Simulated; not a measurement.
# NiSb2: one candidate structure, part 2 of 3

Aim: relax NiSb2 from this start, rutile type (P4_2/mnm, No. 136), and see where it ends.

DFT PBE, scalar-relativistic, plane waves, PAW. The steps go on from the part before.

## 3. A loose first relaxation

input.yaml reads:

```yaml
crystal:
  lattice:
    - [5.8620146404, 0.0, 0.0]
    - [0.0, 5.8620146404, 0.0]
    - [0.0, 0.0, 3.7757294996]
  atoms:
    - { symbol: Ni, position: [0.0, 0.0, 0.0] }
    - { symbol: Ni, position: [0.5, 0.5, 0.5] }
    - { symbol: Sb, position: [0.306, 0.306, 0.0] }
    - { symbol: Sb, position: [0.194, 0.806, 0.5] }
    - { symbol: Sb, position: [0.694, 0.694, 0.0] }
    - { symbol: Sb, position: [0.806, 0.194, 0.5] }
basis:
  ecutwfc: 420
kpoints:
  mp_grid: { grid: [4, 4, 4] }
hamiltonian:
  xc: pbe
scf:
  occupations: { method: gaussian, width: 0.1 }
  lower_state_search: "off"
output:
  forces: true
  stress: true
  eigenvalues: true
relax:
  adjacent_minimum: "off"
  f_tol: 0.04
  max_steps: 70
  cell: { stress_tol: 0.4 }
```

Started as:

```bash
$ dft run input.yaml --threads 1 --pin off --max-ram 2560MiB --backend cpu --events-out ev --progress --plain --runs-dir out
```

Standard output:

```text
Warning: RAYON_NUM_THREADS=1 ignored (pool sized by the plan → 1); use --threads N
Engine: dft, x86_64-unknown-linux-gnu
Pseudopotentials: kind: paw
Pseudopotential: Ni, paw, valence charge 18, recommended cutoff 420 eV (normal), Ni.paw
Pseudopotential: Sb, paw, valence charge 15, recommended cutoff 420 eV (normal), Sb.paw
Functional definition: PBE
  parameter kappa = 0.804
  parameter beta = 0.06672455060314922
  exchange = pbe_x(kappa = kappa, mu = beta*pi^2/3)
  correlation = pbe_c(beta = beta)
Crystal: 6 atoms, lattice volume = 129.746 Å³
Basis set: ecut = 420 eV, 2545 PW (Γ), exchange–correlation on 80×80×54 points (8 copies of the dense FFT grid, shifted against one another)
Bands: 58, of which v1, the nominal top of the filled ones, is band 48 counted from 1 (47 counted from 0)
Symmetry: 16 space group operations
Space group: P42/mnm (ITA 136), of the structure as read, at distance tolerance 5.1e-5 Å
k-points: 18 of 64
Non-local potential: Ni, projectors of the file, l = 0: 3, l = 1: 2, l = 2: 3, l = 3: 1
Non-local potential: Sb, projectors of the file, l = 0: 2, l = 1: 2, l = 2: 2, l = 3: 2
PAW form: soft (Blöchl's): semilocal exchange-correlation on the pseudo side does not see the compensation charge
PAW one-centre angular grid: Ni, 590 points (default); XC on 64 Gauss nodes
PAW one-centre angular grid: Sb, 590 points (default); XC on 64 Gauss nodes
Initial density: superposition of atomic densities (neutral atoms: chi_scale 0, normalization atom), corrected by the library's trained network
Initial wavefunctions: pseudopotential atomic-orbital guess
Functional: x = pbe(κ = 0.804, μ = 0.2195149727645171), c = pbe(β = 0.06672455060314922)
SCF iter   1: F=—  HF=-37617.030259 eV  |F-HF|=—  |Δ(HF+E_count)|=         —  Δρ=4.60e-3  dr2=1.10e-2  ethr=1.77e-3  ⟨swp⟩=7.8  Hψ=4195  notcnv=0
preconditioner: auto → Kerker (q_TF=auto, 2.595 Å⁻¹)  [metal: Δε(μ)=0.091 eV  Ē_g=7.646 eV  σ=0.100 eV  W_gap=0.48  n_scr=38 (ndim 8)  ℏωp=20.6 eV  f_vac=0.000  D(μ)=3.37/eV (n_scr^D=22)]
SCF iter   2: F=—  HF=-37617.028821 eV  |F-HF|=—  |Δ(HF+E_count)|=   1.44e-3  Δρ=2.22e-3  dr2=3.23e-3  ethr=1.15e-5  ⟨swp⟩=2.1  Hψ=1992  notcnv=0
SCF iter   3: F=—  HF=-37617.028612 eV  |F-HF|=—  |Δ(HF+E_count)|=   2.09e-4  Δρ=4.94e-4  dr2=3.10e-4  ethr=3.37e-6  ⟨swp⟩=2.2  Hψ=1306  notcnv=0
SCF iter   4: F=—  HF=-37617.028608 eV  |F-HF|=—  |Δ(HF+E_count)|=   4.12e-6  Δρ=2.10e-4  dr2=7.37e-5  ethr=3.23e-7  ⟨swp⟩=2.3  Hψ=1597  notcnv=0
SCF iter   5: F=—  HF=-37617.028573 eV  |F-HF|=—  |Δ(HF+E_count)|=   3.43e-5  Δρ=1.04e-4  dr2=1.36e-5  ethr=7.68e-8  ⟨swp⟩=2.0  Hψ=1428  notcnv=0
SCF iter   6: F=—  HF=-37617.028573 eV  |F-HF|=—  |Δ(HF+E_count)|=   1.63e-8  Δρ=3.51e-5  dr2=1.66e-6  ethr=1.42e-8  ⟨swp⟩=2.0  Hψ=1218  notcnv=0
SCF iter   7: F=—  HF=-37617.028574 eV  |F-HF|=—  |Δ(HF+E_count)|=   9.69e-8  Δρ=1.35e-5  dr2=3.00e-7  ethr=1.73e-9  ⟨swp⟩=2.6  Hψ=1622  notcnv=0
SCF iter   8: F=-37617.028573 eV  HF=-37617.028574 eV  |F-HF|=1.19e-8  |Δ(HF+E_count)|=   2.79e-8  Δρ=2.82e-6  dr2=2.04e-8  ethr=1.04e-10  ⟨swp⟩=8.7  Hψ=4178  notcnv=0
SCF 1 converged in 8 iterations: F = -37617.028573 eV  dr2 = 2.04e-8
relax step   1: F+E_penalty+E_count = -37617.02857350 eV  Δ(F+E_penalty+E_count) = +0.000e0 eV  max|allowed force component| = 6.654e-1 eV/Å  Δτ_max = 0.0000 Å  P = +6.998 GPa  Ω = 129.746 Å³  (8 SCF iters, dr2 threshold 1.00e-7 eV, accepted)
Crystal: 6 atoms, lattice volume = 139.441 Å³
Basis set: ecut = 420 eV, 2717 PW (Γ), exchange–correlation on 80×80×54 points (8 copies of the dense FFT grid, shifted against one another)
Initial density: handed on by an earlier stage of this run
Initial wavefunctions: those handed on with the density
iter 1 solved again at ethr=3.03e-4 eV; its pass at ethr=3.10e-3 eV (dr2=2.91e-1 eV) is discarded
SCF iter   1: F=—  HF=-37617.419621 eV  |F-HF|=—  |Δ(HF+E_count)|=         —  Δρ=1.30e-2  dr2=2.96e-1  ethr=3.03e-4  ⟨swp⟩=1.4  Hψ=5703  notcnv=0
preconditioner: auto → Resta (q_TF=auto, 2.564 Å⁻¹)  ε∞=8.7  [insulator: Δε(μ)=0.138 eV  Ē_g=7.167 eV  σ=0.100 eV  W_gap=0.64  n_scr=38 (ndim 8)  ℏωp=19.9 eV  f_vac=0.000  D(μ)=2.28/eV (n_scr^D=10)  ε∞_Penn≈8.7]
SCF iter   2: F=—  HF=-37617.397128 eV  |F-HF|=—  |Δ(HF+E_count)|=   2.25e-2  Δρ=5.72e-3  dr2=8.02e-2  ethr=3.03e-4  ⟨swp⟩=1.7  Hψ=1066  notcnv=0
SCF iter   3: F=—  HF=-37617.385893 eV  |F-HF|=—  |Δ(HF+E_count)|=   1.12e-2  Δρ=2.45e-3  dr2=8.60e-3  ethr=8.36e-5  ⟨swp⟩=1.3  Hψ=1055  notcnv=0
SCF iter   4: F=—  HF=-37617.385192 eV  |F-HF|=—  |Δ(HF+E_count)|=   7.01e-4  Δρ=4.73e-4  dr2=2.23e-4  ethr=8.96e-6  ⟨swp⟩=2.0  Hψ=1262  notcnv=0
SCF iter   5: F=—  HF=-37617.385174 eV  |F-HF|=—  |Δ(HF+E_count)|=   1.86e-5  Δρ=1.02e-4  dr2=1.73e-5  ethr=2.32e-7  ⟨swp⟩=2.1  Hψ=1360  notcnv=0
SCF iter   6: F=—  HF=-37617.385178 eV  |F-HF|=—  |Δ(HF+E_count)|=   4.71e-6  Δρ=3.16e-5  dr2=1.70e-6  ethr=1.81e-8  ⟨swp⟩=2.1  Hψ=1775  notcnv=0
SCF iter   7: F=-37617.385179 eV  HF=-37617.385179 eV  |F-HF|=8.80e-9  |Δ(HF+E_count)|=   2.66e-7  Δρ=6.13e-6  dr2=5.42e-8  ethr=6.25e-10  ⟨swp⟩=7.2  Hψ=4545  notcnv=0
SCF 2 converged in 7 iterations: F = -37617.385179 eV  dr2 = 5.42e-8
relax step   2: F+E_penalty+E_count = -37617.38517851 eV  Δ(F+E_penalty+E_count) = -3.566e-1 eV  max|allowed force component| = 1.482e-1 eV/Å  Δτ_max = 0.0355 Å  P = -0.477 GPa  Ω = 139.441 Å³  energy of the carried Pulay correction = -2.966e-3 eV  (7 SCF iters, dr2 threshold 6.00e-7 eV, accepted)
Crystal: 6 atoms, lattice volume = 138.734 Å³
Basis set: ecut = 420 eV, 2697 PW (Γ), exchange–correlation on 80×80×54 points (8 copies of the dense FFT grid, shifted against one another)
iter 1 solved again at ethr=4.45e-6 eV; its pass at ethr=3.10e-3 eV (dr2=4.27e-3 eV) is discarded
SCF iter   1: F=—  HF=-37617.399109 eV  |F-HF|=—  |Δ(HF+E_count)|=         —  Δρ=1.89e-3  dr2=4.45e-3  ethr=4.45e-6  ⟨swp⟩=2.1  Hψ=5497  notcnv=0
preconditioner: auto → Resta (q_TF=auto, 2.566 Å⁻¹)  ε∞=8.5  [insulator: Δε(μ)=0.144 eV  Ē_g=7.266 eV  σ=0.100 eV  W_gap=0.66  n_scr=38 (ndim 8)  ℏωp=19.9 eV  f_vac=0.000  D(μ)=1.80/eV (n_scr^D=8)  ε∞_Penn≈8.5]
SCF iter   2: F=—  HF=-37617.398709 eV  |F-HF|=—  |Δ(HF+E_count)|=   4.00e-4  Δρ=7.96e-4  dr2=1.02e-3  ethr=4.45e-6  ⟨swp⟩=1.0  Hψ=1044  notcnv=0
SCF iter   3: F=—  HF=-37617.398550 eV  |F-HF|=—  |Δ(HF+E_count)|=   1.59e-4  Δρ=2.41e-4  dr2=8.94e-5  ethr=1.06e-6  ⟨swp⟩=1.0  Hψ=1044  notcnv=0
SCF iter   4: F=—  HF=-37617.398491 eV  |F-HF|=—  |Δ(HF+E_count)|=   5.87e-5  Δρ=7.54e-5  dr2=4.92e-6  ethr=9.32e-8  ⟨swp⟩=2.0  Hψ=1259  notcnv=0
iter 5 did not close the SCF: its close was put off for the readings that it lacked (scf_convergence_deferred on its scf_iter line)
SCF iter   5: F=-37617.398492 eV  HF=-37617.398492 eV  |F-HF|=5.53e-8  |Δ(HF+E_count)|=   1.66e-7  Δρ=1.42e-5  dr2=2.73e-7  ethr=5.13e-9  ⟨swp⟩=2.0  Hψ=1322  notcnv=0
SCF iter   6: F=-37617.398492 eV  HF=-37617.398492 eV  |F-HF|=1.15e-9  |Δ(HF+E_count)|=   1.89e-8  Δρ=5.01e-6  dr2=5.10e-8  ethr=2.85e-10  ⟨swp⟩=3.9  Hψ=4187  notcnv=0
SCF 3 converged in 6 iterations: F = -37617.398492 eV  dr2 = 5.10e-8
relax step   3: F+E_penalty+E_count = -37617.39849161 eV  Δ(F+E_penalty+E_count) = -1.331e-2 eV  max|allowed force component| = 9.026e-2 eV/Å  Δτ_max = 0.0043 Å  P = -0.137 GPa  Ω = 138.734 Å³  energy of the carried Pulay correction = -2.757e-3 eV  (6 SCF iters, dr2 threshold 6.00e-7 eV, accepted)
Crystal: 6 atoms, lattice volume = 138.396 Å³
iter 1 solved again at ethr=6.50e-7 eV; its pass at ethr=3.10e-3 eV (dr2=6.24e-4 eV) is discarded
SCF iter   1: F=—  HF=-37617.402530 eV  |F-HF|=—  |Δ(HF+E_count)|=         —  Δρ=8.78e-4  dr2=6.90e-4  ethr=6.50e-7  ⟨swp⟩=3.1  Hψ=4669  notcnv=0
preconditioner: auto → Resta (q_TF=auto, 2.567 Å⁻¹)  ε∞=8.5  [insulator: Δε(μ)=0.128 eV  Ē_g=7.272 eV  σ=0.100 eV  W_gap=0.59  n_scr=38 (ndim 8)  ℏωp=20.0 eV  f_vac=0.000  D(μ)=1.93/eV (n_scr^D=10)  ε∞_Penn≈8.5]
SCF iter   2: F=—  HF=-37617.402455 eV  |F-HF|=—  |Δ(HF+E_count)|=   7.48e-5  Δρ=4.30e-4  dr2=2.10e-4  ethr=6.50e-7  ⟨swp⟩=1.0  Hψ=1044  notcnv=0
SCF iter   3: F=—  HF=-37617.402374 eV  |F-HF|=—  |Δ(HF+E_count)|=   8.10e-5  Δρ=1.09e-4  dr2=1.53e-5  ethr=2.18e-7  ⟨swp⟩=1.9  Hψ=1278  notcnv=0
SCF iter   4: F=—  HF=-37617.402373 eV  |F-HF|=—  |Δ(HF+E_count)|=   1.27e-6  Δρ=3.16e-5  dr2=9.17e-7  ethr=1.60e-8  ⟨swp⟩=2.0  Hψ=1218  notcnv=0
iter 5 did not close the SCF: its close was put off for the readings that it lacked (scf_convergence_deferred on its scf_iter line)
SCF iter   5: F=-37617.402373 eV  HF=-37617.402373 eV  |F-HF|=1.27e-8  |Δ(HF+E_count)|=  5.09e-11  Δρ=7.14e-6  dr2=7.30e-8  ethr=9.55e-10  ⟨swp⟩=2.0  Hψ=1856  notcnv=0
SCF iter   6: F=-37617.402373 eV  HF=-37617.402373 eV  |F-HF|=8.95e-10  |Δ(HF+E_count)|=   2.06e-8  Δρ=1.82e-6  dr2=6.47e-9  ethr=7.60e-11  ⟨swp⟩=2.7  Hψ=3183  notcnv=0
SCF 4 converged in 6 iterations: F = -37617.402373 eV  dr2 = 6.47e-9
relax step   4: F+E_penalty+E_count = -37617.40237256 eV  Δ(F+E_penalty+E_count) = -3.881e-3 eV  max|allowed force component| = 9.431e-3 eV/Å  Δτ_max = 0.0131 Å  P = +0.017 GPa  Ω = 138.396 Å³  energy of the carried Pulay correction = -2.657e-3 eV  (6 SCF iters, dr2 threshold 5.09e-7 eV, accepted)
Initial wavefunctions: pseudopotential atomic-orbital guess (no wavefunctions were taken with the density)
iter 1 solved again at ethr=2.88e-7 eV; its pass at ethr=3.10e-3 eV (dr2=2.76e-4 eV) is discarded
SCF iter   1: F=—  HF=-37617.401433 eV  |F-HF|=—  |Δ(HF+E_count)|=         —  Δρ=6.11e-4  dr2=1.22e-5  ethr=2.88e-7  ⟨swp⟩=3.0  Hψ=6575  notcnv=0
preconditioner: auto → Resta (q_TF=auto, 2.567 Å⁻¹)  ε∞=8.5  [insulator: Δε(μ)=0.126 eV  Ē_g=7.269 eV  σ=0.100 eV  W_gap=0.58  n_scr=38 (ndim 8)  ℏωp=20.0 eV  f_vac=0.000  D(μ)=1.94/eV (n_scr^D=10)  ε∞_Penn≈8.5]
SCF iter   2: F=—  HF=-37617.403969 eV  |F-HF|=—  |Δ(HF+E_count)|=   2.54e-3  Δρ=3.10e-4  dr2=3.23e-6  ethr=1.27e-8  ⟨swp⟩=2.0  Hψ=1353  notcnv=0
SCF iter   3: F=—  HF=-37617.404861 eV  |F-HF|=—  |Δ(HF+E_count)|=   8.92e-4  Δρ=9.59e-6  dr2=5.27e-8  ethr=3.37e-9  ⟨swp⟩=2.1  Hψ=1187  notcnv=0
iter 4 did not close the SCF: its close was put off for the readings that it lacked (scf_convergence_deferred on its scf_iter line)
SCF iter   4: F=-37617.404862 eV  HF=-37617.404862 eV  |F-HF|=3.42e-9  |Δ(HF+E_count)|=   2.42e-7  Δρ=1.15e-6  dr2=9.49e-10  ethr=5.49e-11  ⟨swp⟩=2.2  Hψ=1827  notcnv=0
iter 5 did not close the SCF: its close was put off for the readings that it lacked (scf_convergence_deferred on its scf_iter line)
SCF iter   5: F=-37617.404862 eV  HF=-37617.404862 eV  |F-HF|=4.22e-10  |Δ(HF+E_count)|=   2.75e-9  Δρ=8.32e-7  dr2=7.54e-10  ethr=1.00e-12  ⟨swp⟩=2.1  Hψ=1670  notcnv=0
SCF iter   6: F=-37617.404862 eV  HF=-37617.404862 eV  |F-HF|=1.46e-11  |Δ(HF+E_count)|=  7.86e-10  Δρ=8.55e-8  dr2=7.26e-12  ethr=1.00e-12  ⟨swp⟩=3.4  Hψ=3322  notcnv=0
SCF 5 converged in 6 iterations: F = -37617.404862 eV  dr2 = 7.26e-12
relax step   5: F+E_penalty+E_count = -37617.40486157 eV  Δ(F+E_penalty+E_count) = -2.489e-3 eV  max|allowed force component| = 9.424e-3 eV/Å  Δτ_max = 0.0000 Å  P = +0.015 GPa  Ω = 138.396 Å³  stress off target by 2.82e-2 GPa  SCF on the basis re-selected at this cell (its energy is not comparable with the rows above)  (6 SCF iters)
basis re-selected at this cell: Δ(F+E_penalty+E_count) = -2.489e-3 eV, ΔP = -0.002 GPa vs the last step (what re-selecting the basis moved, of the pressure what is left beyond the Pulay correction that the steps carried, after the strain that the cell walked since its last selection, with what the two solves' SCF thresholds leave and, on support functions, any second-order correction that the steps lacked; it is no measure of the basis error at this ecutwfc). This SCF's stress stands 2.82e-2 GPa from its target on what of the cell is left free (relax.cell.stress_tol is 4.00e-1 GPa) and its largest allowed force component is 9.42e-3 eV/Å (relax.f_tol is 4.00e-2 eV/Å): within both
SCF converged after 6 iterations
Free energy (F): -37617.404862 eV
Harris-Foulkes:  -37617.404862 eV  (|F-HF|=1.46e-11)
Internal energy: -37617.395178 eV  (E = F + TS)
E sigma→0 (E₀):  -37617.400020 eV
Entropy (-TS):   -0.009683 eV (-1.614 meV/atom)
Fermi energy:    11.583078 eV
--- Per-component energies (eV) ---
  E_band       = -1393.672818
  E_kinetic    = 1396.231128
  E_local      = -15956.593371  (includes V_loc(G=0)·N_el)
  E_nonlocal   = 2726.925124
  E_hartree    = 7042.900594
  E_xc         = -723.091493
  E_vxc        = -603.419767  (∫ρ·V_xc dr)
  E_paw        = -21568.665747  (= ΣΔE_a)
  E_vpaw       = -3042.618211  (= ΣTr[D̂ρ^β])
  E_aug_tail   = 0.001022  (compensation charges beyond the density's cutoff)
  E_ewald      = -10535.102435
  E_smearing   = -0.009683  (= −TS)
  E_closure    = -0.000000  (closes the sum)
  Σ components = -37617.404862   (vs F -37617.404862, Δ=0.00e0)
--- Forces (eV/Å), atoms counted from 1 ---
  atom   1  Ni    -0.00000000    -0.00000000     0.00000000
  atom   2  Ni     0.00000000     0.00000000     0.00000000
  atom   3  Sb    -0.00942387    -0.00942387     0.00000000
  atom   4  Sb     0.00942387    -0.00942387     0.00000000
  atom   5  Sb     0.00942387     0.00942387     0.00000000
  atom   6  Sb    -0.00942387     0.00942387     0.00000000
  max |Σ_I F_I| component: 3.47e-18 eV/Å
--- Stress (GPa, compression-positive) ---
        0.008089       0.000000       0.000000
        0.000000       0.008089       0.000000
        0.000000       0.000000       0.028200
  P = ⅓ Tr σ = 0.0148 GPa (0.148 kbar)
--- Band table (eV; the first three rows and the last of 18) ---
  k-point 0: bands = ["-91.8415", "-91.8414", "-52.3630", "-52.3630", "-52.2772", "-52.2771", "-52.1275", "-52.1275", "-17.6479", "-17.6389", "-17.6262", "-17.6262", "-17.6190", "-17.6039", "-17.6039", "-17.6023", "-17.5968", "-17.5968", "-17.5775", "-17.5706", "-17.5679", "-17.5678", "-17.5542", "-17.5305", "-17.5305", "-17.5287", "-17.5287", "-17.5224", "-0.5925", "2.5225", "2.5225", "2.9587", "5.6968", "6.7962", "7.8775", "8.6264", "8.6264", "8.9603", "8.9603", "9.3607", "9.3939", "9.3939", "9.4440", "9.4901", "9.5083", "10.4113", "10.5713", "13.1144", "13.3416", "14.0647", "14.0647", "14.4529", "14.5878", "14.5878", "14.8851", "15.9219", "16.8430", "16.8430"]
  k-point 1: bands = ["-91.8415", "-91.8414", "-52.3630", "-52.3630", "-52.2773", "-52.2772", "-52.1274", "-52.1274", "-17.6458", "-17.6384", "-17.6258", "-17.6258", "-17.6160", "-17.6023", "-17.6023", "-17.5966", "-17.5966", "-17.5956", "-17.5871", "-17.5708", "-17.5642", "-17.5637", "-17.5514", "-17.5328", "-17.5328", "-17.5316", "-17.5246", "-17.5246", "-0.0479", "2.7664", "2.7664", "2.8327", "5.7405", "7.3367", "7.9059", "7.9352", "8.1403", "8.1403", "9.2842", "9.2842", "9.2979", "9.4260", "9.6357", "9.7544", "9.7544", "10.4243", "10.5243", "11.3024", "11.6385", "11.6385", "12.4643", "13.1513", "14.1594", "14.1594", "14.8964", "17.6697", "18.0283", "20.0546"]
  k-point 2: bands = ["-91.8415", "-91.8415", "-52.3630", "-52.3630", "-52.2774", "-52.2774", "-52.1274", "-52.1274", "-17.6410", "-17.6410", "-17.6258", "-17.6258", "-17.6043", "-17.6043", "-17.5991", "-17.5991", "-17.5978", "-17.5978", "-17.5819", "-17.5819", "-17.5552", "-17.5552", "-17.5481", "-17.5481", "-17.5350", "-17.5350", "-17.5206", "-17.5206", "1.4300", "1.4300", "3.0565", "3.0565", "6.9291", "6.9291", "7.9044", "7.9044", "8.0628", "8.0628", "8.6834", "8.6834", "9.0717", "9.0717", "9.6185", "9.6185", "9.7317", "9.7317", "10.6955", "10.6955", "11.9565", "11.9565", "12.0272", "12.0272", "12.4360", "12.4360", "15.5030", "15.5030", "21.1673", "21.1673"]
  k-point 17: bands = ["-91.8414", "-91.8414", "-52.3630", "-52.3630", "-52.2774", "-52.2774", "-52.1274", "-52.1274", "-17.6363", "-17.6363", "-17.6281", "-17.6281", "-17.6166", "-17.6166", "-17.6044", "-17.6044", "-17.6014", "-17.6014", "-17.5687", "-17.5687", "-17.5601", "-17.5601", "-17.5441", "-17.5441", "-17.5275", "-17.5275", "-17.5212", "-17.5212", "2.0070", "2.0070", "2.6569", "2.6569", "5.6556", "5.6556", "6.6007", "6.6007", "8.6284", "8.6284", "9.0801", "9.0801", "9.3075", "9.3075", "9.6407", "9.6407", "9.7040", "9.7040", "12.6554", "12.6554", "12.9292", "12.9292", "13.2244", "13.2244", "13.3613", "13.3613", "16.2878", "16.2878", "17.0250", "17.0250"]
--- Relaxed structure (4 steps of the walk, 4 accepted, 1 SCFs on fresh bases) ---
  F+E_penalty+E_count = -37617.40486157 eV   max|allowed force component| = 9.424e-3 eV/Å   (the final SCF, on the basis selected at the relaxed cell)
  cell:  # Å, volume = 138.3962 Å³
    - [5.892155239277427, 1.3938065835291253e-35, 0.0]
    - [2.369471191999513e-34, 5.892155239277427, 0.0]
    - [0.0, 0.0, 3.9863536341022354]
  atoms:
    - { symbol: Ni, position: [-9.864205296823923e-20, 1.2330256621027909e-20, 0.0] }
    - { symbol: Ni, position: [0.5, 0.5, 0.4999999999999999] }
    - { symbol: Sb, position: [0.2996137455765737, 0.2996137455765737, 0.0] }
    - { symbol: Sb, position: [0.20038625442342622, 0.7996137455765736, 0.4999999999999999] }
    - { symbol: Sb, position: [0.7003862544234263, 0.7003862544234263, 0.0] }
    - { symbol: Sb, position: [0.7996137455765736, 0.20038625442342622, 0.4999999999999999] }
```

Wall time 27 s (1 thread of INTEL XEON PLATINUM 8581C at 2.10GHz (Emerald Rapids), shared host); peak memory 0.51 GiB.

The steps of the relaxation:

| step | E - E(step 1) (eV/cell) | largest force component (eV/Å) | pressure (GPa) | volume (Å³) |
| --- | --- | --- | --- | --- |
| 1 | 0.0000 | 0.6654 | 7.00 | 129.75 |
| 2 | -0.3566 | 0.1482 | -0.48 | 139.44 |
| 3 | -0.3699 | 0.0903 | -0.14 | 138.73 |
| 4 | -0.3738 | 0.0094 | 0.02 | 138.40 |
| 5 | -0.3763 | 0.0094 | 0.01 | 138.40 |

Step 1 is the start. Step 5 repeats the geometry before it on a plane-wave basis chosen anew for that cell, so its energy need not be comparable with the rows above.

|  | before | after | change |
| --- | --- | --- | --- |
| a (Å) | 5.862 | 5.892 | +0.5 % |
| b (Å) | 5.862 | 5.892 | +0.5 % |
| c (Å) | 3.776 | 3.986 | +5.6 % |
| volume (Å³/atom) | 21.62 | 23.07 | +6.7 % |
| shortest distance (Å) | 2.480 | 2.497 | +0.7 % |
| space group (0.01 Å) | P4_2/mnm | P4_2/mnm | same |

Forces and stress were held to the start's 16 operations: a distortion of lower symmetry was not tested.

(Continued in part 3 of 3.)
